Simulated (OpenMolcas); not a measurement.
**A workflow on Al**

We compute a series of 9 runs (ROHF/def2-SVP, CASSCF(3,4)/def2-SVP, CASPT2(3,4)/def2-SVP, CASPT2[IPEA 0](3,4)/def2-SVP, SC-NEVPT2(3,4)/def2-SVP, PC-NEVPT2(3,4)/def2-SVP, MC-PDFT[tPBE](3,4)/def2-SVP, MC-PDFT[ftPBE](3,4)/def2-SVP, and more) of Al. 

Program for the calculation: OpenMolcas 26.06.

68 further runs of the same task are left out: 68 set aside as unsound or not needed.

## (1) A single-point energy at ROHF/def2-SVP (run 1)

File coord.xyz:

```xyz
1

Al     0.000000     0.000000     0.000000
```

File step1.inp:

```
>>> EXPORT MOLCAS_PRINT=2
&GATEWAY
BasLib
$CurrDir
Coord
coord.xyz
Basis
def2-SVP
Group
NoSym
&SEWARD
&SCF
UHF
Spin
2
PrOrbitals
0
&RASSCF
FileOrb
$Project.UnaOrb
Spin
2
Nactel
1 0 0
Inactive
6
Ras2
1
OutOrbitals
Canonical
OrbListing
NoCore
```

The basis set def2-SVP is read from a file made from the Basis Set Exchange's data (not shown).

On the command line:

```sh
$ export MOLCAS_MEM=1860
$ pymolcas step1.inp > step1.log
```

The log of the run:

```text
--- Start Module: gateway ---
[...]
--- Stop Module: gateway /rc=_RC_ALL_IS_WELL_ ---
[...]
      Basis functions           18
[...]
--- Start Module: scf ---
[...]
       Convergence after   8 Iterations
[...]
::    Total SCF energy                               -241.7893366379
[...]
      Total spin, S                                     0.5040268417
[...]
--- Stop Module: scf /rc=_RC_ALL_IS_WELL_ ---
--- Start Module: rasscf ---
[...]
      Number of active orbitals                  1
[...]
      Spin quantum number                      0.5
[...]
      Active orbitals                            1
[...]
      Number of CSFs                             1
[...]
      Number of root(s) required                 1
[...]
      Convergence after  7 iterations
[...]
      printout of CI-coefficients larger than  0.05 for root  1
      energy=    -241.786889
      conf/sym  1     Coeff  Weight
             1  u   1.00000 1.00000
      Natural orbitals and occupation numbers for root  1
      sym 1:   1.000000
      ************************************************************************************************************************
      *                                                    Final results                                                     *
[...]
::    RASSCF root number  1 Total energy:   -241.78688950
[...]
      Total electronic charge=   13.000000
      Total            charge=   -0.000000
[...]
      Dipole Moment (debye):
      Origin of the operator (angstrom)=    0.0000    0.0000    0.0000
                   X= -6.0154E-14               Y=  2.2601E-14               Z= -2.3919E-13           Total=  2.4767E-13
      Quadrupole Moment (debye*angstrom):
[...]
--- Stop Module: rasscf /rc=_RC_ALL_IS_WELL_ ---
[...]
```

Wall time 1.5 s (1 thread of Intel Xeon 6975P-C (Granite Rapids), shared host); peak memory 0.37 GiB.

## (2) The Al atom: the energy at CASSCF(3,4)/def2-SVP (run 2)

coord.xyz is that of step 1.

File step2.input:

```
&GATEWAY
 BasLib
 $CurrDir
 Coord
 coord.xyz
 Basis
 def2-SVP
 Group
 NoSym

&SEWARD

&RASSCF
 FileOrb
 $CurrDir/step1.RasOrb
 Spin
 2
 Nactel
 3 0 0
 Inactive
 5
 Ras2
 4
 OrbListing
 NoCore
 OrbAppear
 Compact
```

The basis set def2-SVP is read from a file made from the Basis Set Exchange's data (not shown).

Run the same way, it converges to -241.81034 Eh (log not shown).

## (3) The Al atom: a single-point energy at CASPT2(3,4)/def2-SVP (run 3)

coord.xyz is that of step 2.

File step3.input:

```
* Al CASPT2

&GATEWAY
 BASLIB
 $CurrDir
 COORD
 coord.xyz
 BASIS
 def2-SVP
 GROUP
 NoSym

&SEWARD

&RASSCF
 FILEORB
 $CurrDir/step2.RasOrb
 SPIN
 2
 NACTEL
 3 0 0
 INACTIVE
 5
 RAS2
 4
 ORBLISTING
 NoCore
 ORBAPPEAR
 Compact

&CASPT2
 IPEA
 0.25
 IMAGINARY
 0.1
 FROZEN
 5
```

The basis set def2-SVP is read from a file made from the Basis Set Exchange's data (not shown).

On the command line:

```sh
$ export MOLCAS_MEM=1860
$ pymolcas step3.input > step3.log
```

The log of the run:

```text
--- Start Module: gateway ---
[...]
--- Stop Module: gateway /rc=_RC_ALL_IS_WELL_ ---
[...]
      Basis functions           18
[...]
--- Start Module: rasscf ---
[...]
      Number of active orbitals                  4
[...]
      Spin quantum number                      0.5
[...]
      Active orbitals                            4
[...]
      Number of CSFs                            20
[...]
      Number of root(s) required                 1
[...]
      Convergence after  4 iterations
[...]
      printout of CI-coefficients larger than  0.05 for root  1
      energy=    -241.810336
      conf/sym  1111     Coeff  Weight
             1  2u00  -0.97802 0.95652
            15  0u20  -0.14745 0.02174
            18  0u02  -0.14745 0.02174
      Natural orbitals and occupation numbers for root  1
      sym 1:   1.913037   1.000000   0.043482   0.043482
      ************************************************************************************************************************
      *                                                    Final results                                                     *
[...]
::    RASSCF root number  1 Total energy:   -241.81033623
[...]
      Total electronic charge=   13.000000
      Total            charge=   -0.000000
[...]
      Dipole Moment (debye):
      Origin of the operator (angstrom)=    0.0000    0.0000    0.0000
                   X= -7.0150E-13               Y=  6.2684E-14               Z= -2.0440E-13           Total=  7.3335E-13
      Quadrupole Moment (debye*angstrom):
[...]
--- Stop Module: rasscf /rc=_RC_ALL_IS_WELL_ ---
--- Start Module: caspt2 ---
[...]
 ###    WARNING: User changed nr of frozen orbitals.                         ###
 ###############################################################################
[...]
      E2 (Variational):          -0.0151243756
      Total energy:            -241.8254606076
[...]
      Reference weight:           0.98956
[...]
::    CASPT2 Root  1     Total energy:   -241.82546061
[...]
--- Stop Module: caspt2 /rc=_RC_ALL_IS_WELL_ ---
[...]
```

Run time: 1.3 s. Hardware: 1 thread of Intel Xeon 6975P-C (Granite Rapids), shared host; peak memory 0.37 GiB.

Runs 4 to 8 aren't shown in full; the table further down has their settings and results.

## (4) The Al atom: the energy at MRCI(3,4)/def2-SVP (run 9)

coord.xyz is that of step 3.

File step9.input:

```
&gateway
 baslib=$CurrDir
 coord=coord.xyz
 basis=def2-SVP
 group=NoSym

&seward

&rasscf
 fileorb=$CurrDir/step2.RasOrb
 spin=2
 nactel=3 0 0
 inactive=5
 ras2=4
 orblisting=NoCore
 orbappear=Compact

&motra
 lumorb
 frozen=5

&guga
 electrons=3
 spin=2
 inactive=0
 active=4
 ciall=1

&mrci
 sdci
```

The basis set def2-SVP is read from a file made from the Basis Set Exchange's data (not shown).

On the command line:

```sh
$ export MOLCAS_MEM=1860
$ pymolcas step9.input > step9.log
```

The log of the run:

```text
--- Start Module: gateway ---
[...]
--- Stop Module: gateway /rc=_RC_ALL_IS_WELL_ ---
[...]
      Basis functions           18
[...]
      Number of active orbitals                  4
[...]
      Spin quantum number                      0.5
[...]
      Active orbitals                            4
[...]
      Number of CSFs                            20
[...]
      Number of root(s) required                 1
[...]
      Convergence after  4 iterations
[...]
      printout of CI-coefficients larger than  0.05 for root  1
      energy=    -241.810336
      conf/sym  1111     Coeff  Weight
             1  2u00  -0.97802 0.95652
            15  0u20  -0.14745 0.02174
            18  0u02  -0.14745 0.02174
      Natural orbitals and occupation numbers for root  1
      sym 1:   1.913037   1.000000   0.043482   0.043482
      ************************************************************************************************************************
      *                                                    Final results                                                     *
[...]
::    RASSCF root number  1 Total energy:   -241.81033623
[...]
      Dipole Moment (debye):
      Origin of the operator (angstrom)=    0.0000    0.0000    0.0000
                   X= -7.0150E-13               Y=  6.2684E-14               Z= -2.0440E-13           Total=  7.3335E-13
      Quadrupole Moment (debye*angstrom):
[...]
      *** WARNING: Default frozen orbitals is overwritten by user input.
      *** Default values:   2
[...]
--- Start Module: guga ---
[...]
--- Stop Module: guga /rc=_RC_ALL_IS_WELL_ ---
--- Start Module: mrci ---
[...]
       (But an ACPF correction will be computed)
       USE THE DEFAULT ACPF G-VALUE GFAC=  0.66666666666666663
[...]
                      CI ENERGY:  -241.83360788
[...]
                ACPF CORRECTION:    -0.00019892
[...]
      Total electronic charge=   13.000000
      Total            charge=    0.000000
[...]
     ACPF CORRECTION:     -0.00019892
[...]
  CI State   1     Total energy:   -241.83360788     QDav:     -0.00060714     QACPF:     -0.00019892
[...]
--- Stop Module: mrci /rc=_RC_ALL_IS_WELL_ ---
[...]
```

It took 1.3 s on 1 thread of Intel Xeon 6975P-C (Granite Rapids), shared host; peak memory 0.37 GiB.

## (5) The series

```tsv
run	level	active rule	inactive	energy (Eh)	dipole moment (D) of the reference	wall time
1	ROHF/def2-SVP	–	–	-241.786890	0.00	1.5 s
2	CASSCF(3,4)/def2-SVP	full valence	5	-241.810336	0.00	1.1 s
3	CASPT2(3,4)/def2-SVP	full valence	5	-241.825461	0.00	1.3 s
4	CASPT2[IPEA 0](3,4)/def2-SVP	full valence	5	-241.828508	0.00	1.1 s
5	SC-NEVPT2(3,4)/def2-SVP	full valence	5	-241.826938	0.00	1.1 s
6	PC-NEVPT2(3,4)/def2-SVP	full valence	5	-241.826990	0.00	1.2 s
7	MC-PDFT[tPBE](3,4)/def2-SVP	full valence	5	-242.138678	0.00	1.3 s
8	MC-PDFT[ftPBE](3,4)/def2-SVP	full valence	5	-242.195956	0.00	1.2 s
9	MRCI(3,4)/def2-SVP	full valence	5	-241.833608	0.00	1.3 s
```

## (6) What came out

| quantity | value |
| --- | --- |
| Al atom, run 9: total energy | -241.83361 Eh |
| Al atom, run 9: dipole moment (CASSCF density) | 0.00 D |

What this shows: Below the ROHF energy at the same shape and in the same basis (def2-SVP): CASSCF(3,4) -23.4 mEh; CASPT2(3,4) -38.6 mEh; CASPT2[IPEA 0](3,4) -41.6 mEh; SC-NEVPT2(3,4) -40.0 mEh; PC-NEVPT2(3,4) -40.1 mEh; MRCI(3,4) -46.7 mEh. Active-space methods hold only the correlation inside their space unless a perturbation or CI step follows. All runs together took 11 s, the longest 1.5 s.
